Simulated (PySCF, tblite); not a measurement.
# C3H10GeOSi: geometry, infrared bands and NMR shifts

Wanted: the infrared bands and NMR shifts of C3H10GeOSi (`C=C([CH2][GeH3])O[SiH3]`), by calculation.

The runs use tblite 0.8.0 and PySCF 2.14.0, with density-fitted response routines of our own; the level of theory stands in each step. All values are computed, except where a source is named. Atoms count from 0, in the outputs and in this text.

## Step 1: The starting structure

16 atoms, charge 0, multiplicity 1; geometry from: force field or distance geometry start.

Bonds of the start (Å): C0–C1 1.33, C1–C2 1.50, C2–Ge3 1.95, C1–O4 1.39, O4–Si5 1.72, C0–H6 1.10, C0–H7 1.07, C2–H8 1.11, C2–H9 1.12, Ge3–H10 1.57, Ge3–H11 1.57, Ge3–H12 1.52, Si5–H13 1.47, Si5–H14 1.48, Si5–H15 1.48.

## Step 2: Relaxing the molecule with GFN2-xTB

What the job is given:

```
{"job": {"kind": "relax", "xc": "GFN2-xTB", "basis": "xTB"}, "charge": 0, "multiplicity": 1}
C      0.533700    -1.117200    -1.291400
C      0.124600    -0.355500    -0.286300
C     -1.157800    -0.679600     0.425200
Ge    -2.442700     0.778300     0.335600
O      0.873000     0.716600     0.173600
Si     2.575900     0.676900     0.404900
H     -0.122500    -1.946100    -1.582000
H      1.452500    -0.889600    -1.786700
H     -1.592900    -1.553800    -0.109800
H     -0.935700    -0.995100     1.477900
H     -3.390000     0.735000     1.584700
H     -3.395000     0.465500    -0.866700
H     -1.841900     2.159800     0.149400
H      3.128800     2.008500     0.683900
H      2.994200    -0.193300     1.527100
H      3.188100     0.198600    -0.850900
```

The run is started by

```
$ OMP_NUM_THREADS=1 python probes_run.py task.json out
```

The driver reads the jobs from task.json and runs them one after another.

Output:

```text
step      E/eV     max force
  0    -523.72255    1.261
  1    -523.83241    0.868
  2    -523.92305    0.804
  3    -523.95579    0.571
  4    -524.00391    0.499
  5    -524.02337    0.581
  6    -524.05171    0.625
  7    -524.07814    0.489
  8    -524.09752    0.355
  9    -524.11204    0.305
 10    -524.12430    0.298
 11    -524.13724    0.348
 12    -524.14997    0.342
 13    -524.16030    0.270
 14    -524.16824    0.192
 15    -524.17513    0.201
 16    -524.18170    0.209
 17    -524.18713    0.213
 18    -524.19086    0.146
 19    -524.19413    0.154
 20    -524.19803    0.171
 21    -524.20214    0.162
 22    -524.20568    0.167
 23    -524.20860    0.129
 24    -524.21143    0.164
 25    -524.21453    0.142
 26    -524.21765    0.135
 27    -524.22028    0.120
 28    -524.22243    0.114
 29    -524.22446    0.141
 30    -524.22671    0.125
 31    -524.22942    0.116
 32    -524.23232    0.121
 33    -524.23472    0.114
 34    -524.23632    0.085
 35    -524.23750    0.085
 36    -524.23859    0.083
 37    -524.23964    0.088
 38    -524.24070    0.107
 39    -524.24185    0.094
 40    -524.24301    0.094
 41    -524.24394    0.073
 42    -524.24458    0.054
 43    -524.24503    0.046
 44    -524.24547    0.063
 45    -524.24597    0.067
 46    -524.24649    0.060
 47    -524.24698    0.052
 48    -524.24743    0.053
 49    -524.24791    0.063
 50    -524.24843    0.052
 51    -524.24890    0.047
 52    -524.24925    0.048
 53    -524.24954    0.041
 54    -524.24986    0.044
 55    -524.25027    0.056
 56    -524.25074    0.061
 57    -524.25121    0.049
 58    -524.25167    0.055
 59    -524.25218    0.054
 60    -524.25277    0.063
 61    -524.25338    0.062
 62    -524.25403    0.065
 63    -524.25477    0.078
 64    -524.25563    0.065
 65    -524.25657    0.083
 66    -524.25759    0.084
 67    -524.25871    0.112
 68    -524.26003    0.107
 69    -524.26133    0.096
 70    -524.26251    0.093
 71    -524.26353    0.089
 72    -524.26499    0.088
 73    -524.26672    0.108
 74    -524.26926    0.150
 75    -524.27150    0.130
 76    -524.27347    0.090
 77    -524.27451    0.161
 78    -524.27739    0.120
 79    -524.28052    0.135
 80    -524.28628    0.162
 81    -524.28979    0.125
 82    -524.29256    0.128
 83    -524.29585    0.117
 84    -524.29829    0.188
 85    -524.30068    0.107
 86    -524.30307    0.113
 87    -524.30540    0.094
 88    -524.30728    0.111
 89    -524.30906    0.079
 90    -524.31050    0.098
 91    -524.31216    0.094
 92    -524.31353    0.077
 93    -524.31477    0.084
 94    -524.31578    0.075
 95    -524.31676    0.090
 96    -524.31815    0.093
 97    -524.32077    0.075
 98    -524.32273    0.093
 99    -524.32406    0.090
100    -524.32531    0.099
101    -524.32665    0.093
102    -524.32764    0.108
103    -524.32883    0.093
104    -524.32993    0.069
105    -524.33068    0.068
106    -524.33224    0.081
107    -524.33376    0.095
108    -524.33506    0.062
109    -524.33579    0.047
110    -524.33629    0.050
111    -524.33677    0.054
112    -524.33723    0.051
113    -524.33757    0.049
114    -524.33781    0.052
115    -524.33803    0.045
116    -524.33829    0.031
117    -524.33844    0.031
118    -524.33863    0.032
119    -524.33879    0.036
120    -524.33904    0.043
121    -524.33936    0.051
122    -524.33974    0.045
123    -524.34002    0.030
124    -524.34019    0.024
125    -524.34030    0.024
126    -524.34037    0.018
127    -524.34041    0.012
128    -524.34043    0.013
129    -524.34045    0.013
130    -524.34048    0.014
131    -524.34052    0.017
132    -524.34057    0.020
133    -524.34064    0.017
134    -524.34069    0.016
135    -524.34073    0.015
136    -524.34077    0.017
137    -524.34084    0.019
138    -524.34092    0.022
139    -524.34102    0.029
140    -524.34114    0.029
141    -524.34127    0.029
142    -524.34141    0.033
143    -524.34155    0.030
144    -524.34166    0.027
145    -524.34174    0.021
146    -524.34181    0.018
147    -524.34186    0.017
148    -524.34191    0.018
149    -524.34197    0.021
150    -524.34202    0.017
151    -524.34206    0.014
152    -524.34209    0.012
153    -524.34211    0.011
154    -524.34212    0.011
155    -524.34213    0.010
```

Relaxation path: (not every step is listed)

```
step  energy from step 0 (eV)  largest force (eV/Å)
   0                   0.0000                1.2610
   1                  -0.1099                0.8683
   2                  -0.2005                0.8043
   3                  -0.2332                0.5713
   4                  -0.2814                0.4988
   5                  -0.3008                0.5811
   6                  -0.3292                0.6251
   7                  -0.3556                0.4890
   8                  -0.3750                0.3554
  22                  -0.4831                0.1666
  36                  -0.5160                0.0833
  50                  -0.5259                0.0524
  64                  -0.5331                0.0651
  78                  -0.5548                0.1201
  92                  -0.5910                0.0766
 106                  -0.6097                0.0808
 120                  -0.6165                0.0430
 134                  -0.6181                0.0157
 148                  -0.6194                0.0185
 150                  -0.6195                0.0169
 151                  -0.6195                0.0141
 152                  -0.6195                0.0123
 153                  -0.6196                0.0114
 154                  -0.6196                0.0110
 155                  -0.6196                0.0099
```

Close pairs (by a distance rule), those that changed most:

```
   bond  before (Å)  after (Å)  change (Å)
 O4–Si5       1.719      1.634      -0.085
Ge3–H11       1.565      1.493      -0.073
Ge3–H10       1.568      1.503      -0.065
 C2–Ge3       1.945      1.979      +0.033
  C2–H9       1.121      1.093      -0.028
Ge3–H12       1.518      1.490      -0.028
  C1–O4       1.386      1.361      -0.025
  C2–H8       1.113      1.089      -0.025
```

The end geometry stands in the next job.

## Step 3: Vibrational analysis with GFN2-xTB

What the job is given:

```
{"job": {"kind": "ir", "xc": "GFN2-xTB", "basis": "xTB"}, "charge": 0, "multiplicity": 1}
C      0.679730    -1.660354    -0.933925
C      0.089741    -0.745337    -0.181586
C     -1.301684    -0.842686     0.351924
Ge    -2.029833     0.993941     0.461455
O      0.670456     0.427967     0.189632
Si     2.209992     0.949433     0.027565
H      0.167244    -2.565948    -1.200478
H      1.681832    -1.533564    -1.302876
H     -1.909924    -1.502152    -0.265198
H     -1.276384    -1.267884     1.358878
H     -3.509970     0.931289     0.714111
H     -1.826796     1.734405    -0.818545
H     -1.428986     1.781514     1.575043
H      2.117588     2.188933     0.783354
H      3.123556    -0.033172     0.615187
H      2.535840     1.152557    -1.385952
```

Output:

```text
mode    cm-1     km/mol
  1      43.7      0.90
  2      78.8      1.48
  3     106.5      2.70
  4     153.4      0.04
  5     169.1      1.44
  6     197.3      6.11
  7     315.6      5.63
  8     435.8     15.79
  9     464.7     29.14
 10     479.9     23.28
 11     532.5     29.56
 12     601.4     58.25
 13     611.2     66.42
 14     651.7     65.80
 15     709.1      8.06
 16     749.4     72.76
 17     755.0    222.64
 18     773.4    295.68
 19     792.0     98.20
 20     800.8    349.76
 21     814.7    384.47
 22     836.8     27.77
 23     857.8     99.38
 24     873.7     95.22
 25     936.8     11.04
 26    1022.5    112.08
 27    1095.2     22.85
 28    1177.4     35.37
 29    1245.4    206.33
 30    1396.1      4.37
 31    1432.8      3.07
 32    1713.4    122.65
 33    1971.2    232.31
 34    2062.0    445.12
 35    2097.6    420.87
 36    2234.9    402.33
 37    2255.2    159.10
 38    2339.1    228.61
 39    2929.4     29.29
 40    2989.4     25.29
 41    3119.0     16.38
 42    3155.9     35.11
```

The strongest bands and the atoms that carry them (share of the mass-weighted mode):

```
cm⁻¹  km/mol                                   atoms
 773   295.7            H11 32 %, H10 26 %, H12 25 %
 801   349.8            H15 40 %, H14 32 %, H13 14 %
 815   384.5  H14 33 %, H15 32 %, H13 19 %, Si5 11 %
1971   232.3            H10 72 %, H11 16 %, H12 12 %
2062   445.1            H11 49 %, H10 27 %, H12 23 %
2098   420.9                      H12 65 %, H11 33 %
2235   402.3                      H15 50 %, H14 45 %
2339   228.6                                H13 97 %
```

## Step 4: NMR shieldings: PBE0/pcSseg-1

Same as in step 3 but for these lines:

```diff
@@ -1,2 +1,2 @@
-{"job": {"kind": "ir", "xc": "GFN2-xTB", "basis": "xTB"}, "charge": 0, "multiplicity": 1}
+{"job": {"kind": "nmr", "xc": "PBE0", "basis": "pcSseg-1"}, "charge": 0, "multiplicity": 1}
 C      0.679730    -1.660354    -0.933925
```

Level: GIAO PBE0/pcSseg-1 NMR shielding, non-relativistic, gas phase.

Output:

```text
coarse grid: 59272 points
cycle   1  E = -2561.0610060168  dE = -5.590e-02  |g| = 1.043e+00  |ddm| = 3.666e+00
cycle   2  E = -2560.9724837025  dE =  8.852e-02  |g| = 1.213e+00  |ddm| = 1.358e+00
cycle   3  E = -2561.1679261505  dE = -1.954e-01  |g| = 2.030e-01  |ddm| = 9.490e-01
cycle   4  E = -2561.1741669584  dE = -6.241e-03  |g| = 7.564e-02  |ddm| = 1.818e-01
cycle   5  E = -2561.1751306348  dE = -9.637e-04  |g| = 1.744e-02  |ddm| = 7.071e-02
cycle   6  E = -2561.1752023482  dE = -7.171e-05  |g| = 5.240e-03  |ddm| = 1.763e-02
cycle   7  E = -2561.1752079993  dE = -5.651e-06  |g| = 7.099e-04  |ddm| = 4.494e-03
final grid: 123520 points
cycle   8  E = -2561.1751906982  dE = -1.689e-08  |g| = 8.583e-04  |ddm| = 2.728e-03
cycle   9  E = -2561.1751905440  dE =  1.542e-07  |g| = 1.200e-03  |ddm| = 1.710e-03
cycle  10  E = -2561.1751908767  dE = -3.327e-07  |g| = 1.087e-04  |ddm| = 9.624e-04
cycle  11  E = -2561.1751908794  dE = -2.706e-09  |g| = 3.638e-05  |ddm| = 1.237e-04
cycle  12  E = -2561.1751908796  dE = -2.715e-10  |g| = 7.022e-06  |ddm| = 2.908e-05
converged SCF energy = -2561.1751908796

GIAO shielding tensors (ppm)
atom      isotropic    diamagn.    paramagn.     s11        s22        s33       span
  0 C       97.319     256.823    -159.504      8.342    126.023    157.590    149.248
  1 C       19.920     252.671    -232.751    -95.798     53.979    101.580    197.378
  2 C      164.542     252.136     -87.594    137.078    159.950    196.597     59.520
  3 Ge    1571.053    2754.605   -1183.552   1502.003   1537.214   1673.943    171.940
  4 O      217.858     403.538    -185.680    141.288    220.423    291.864    150.576
  5 Si     392.218     881.474    -489.256    354.796    358.032    463.827    109.031
  6 H       27.333      31.467      -4.134     24.867     25.826     31.307      6.440
  7 H       27.539      32.448      -4.909     24.544     25.065     33.007      8.463
  8 H       29.719      31.110      -1.391     24.305     29.109     35.744     11.439
  9 H       29.214      30.364      -1.150     24.734     27.866     35.043     10.310
 10 H       28.276      28.579      -0.303     21.539     22.622     40.666     19.127
 11 H       28.205      29.467      -1.262     21.667     23.923     39.026     17.359
 12 H       27.981      29.764      -1.783     21.030     23.942     38.971     17.940
 13 H       26.891      30.199      -3.308     22.756     26.177     31.740      8.984
 14 H       26.783      29.978      -3.195     23.627     24.874     31.848      8.221
 15 H       26.763      30.212      -3.449     23.648     24.783     31.857      8.208
```

Wall time 53 s (1 thread of Arm Neoverse N1, shared host); peak memory 0.97 GiB.

Shifts follow as δ = σ(reference) − σ, with reference shieldings (ppm) from runs at the same level and on the same kind of geometry: 1H TMS 31.72, 13C TMS 186.9, 29Si TMS 349.2, 17O H2O 336.1, 73Ge GeMe4 1331. The references are single molecules in the gas phase, so shifts against H2O, NH3, PH3, H3PO4 or CFCl3 are not on the usual liquid scales and can be off by tens of ppm. Atoms listed in one row are averaged.

```
        atoms                                                  environment  σ (ppm)  δ (ppm)
           C1                                 alkene carbon bearing oxygen     19.9    167.0
           C0                β carbon of an enol-ether or enamine type C=C     97.3     89.6
           C2                                 allylic sp3 CH2 bonded to Ge    164.5     22.4
H13, H14, H15                            hydrogen on a silicon bonded to O    26.81     4.90
           H6  hydrogen on a β carbon of an enol-ether or enamine type C=C    27.33     4.38
           H7  hydrogen on a β carbon of an enol-ether or enamine type C=C    27.54     4.18
H10, H11, H12                          hydrogen on a germanium bonded to C    28.15     3.56
       H8, H9                  hydrogen on an allylic sp3 CH2 bonded to Ge    29.47     2.25
          Ge3                                   germanium bonded to C, 3 H     1571     -240
           O4                                       oxygen bonded to C, Si    217.9    118.2
          Si5                                     silicon bonded to O, 3 H    392.2    -43.1
```

Charges from the same density, by scheme (e):

```
atoms  Mulliken    IAO  Hirshfeld  ESP fit
   C0     -0.18  -0.42      -0.16    -0.74
   C1      0.10   0.23       0.08     0.40
   C2     -0.45  -0.52      -0.15    -0.42
  Ge3      0.27   0.50       0.29     0.36
   O4     -0.64  -0.59      -0.18    -0.31
  Si5      0.68   0.86       0.39     0.55
```

Mayer bond orders: C0–C1 1.92, C1–C2 0.97, C2–Ge3 0.92, C1–O4 0.94, O4–Si5 0.89.

## Step 5: Results

| quantity | value |
| --- | --- |
| strongest single infrared mode (GFN2-xTB) | 2062 cm⁻¹, 445 km/mol |
| zero-point energy (GFN2-xTB) | 68.6 kcal/mol |
| 13C shifts against TMS (PBE0/pcSseg-1) | 167.0, 89.6, 22.4 ppm |
| 1H shifts against TMS (PBE0/pcSseg-1, means over atoms taken as alike) | 4.90, 4.38, 4.18, 3.56, 2.25 ppm |
| 73Ge shifts against GeMe4 (PBE0/pcSseg-1) | -240 ppm |
| 17O shifts against H2O (PBE0/pcSseg-1) | 118.2 ppm |
| 29Si shifts against TMS (PBE0/pcSseg-1) | -43.1 ppm |

Over 155 steps the energy fell by 0.620 eV; of the close pairs, O4–Si5 changed most, 1.719 to 1.634 Å. No mode is imaginary among the 42: a minimum at this level. The strongest single mode, at 2062 cm⁻¹, is spread over several atoms, H11, H10, H12 among them. GFN2-xTB is a fitted tight-binding method: band positions and strengths are rough. Its intensities can rank the bands wrongly. The most deshielded carbon is C1 (alkene carbon bearing oxygen), at 167.0 ppm: an sp2 carbon further deshielded by the attached heteroatom. At PBE0/pcSseg-1: Shielding is most anisotropic at C1 (span 197 ppm, paramagnetic term -233 ppm). Spin-orbit coupling is left out, which matters for shieldings and couplings at and beside the heavy atoms.
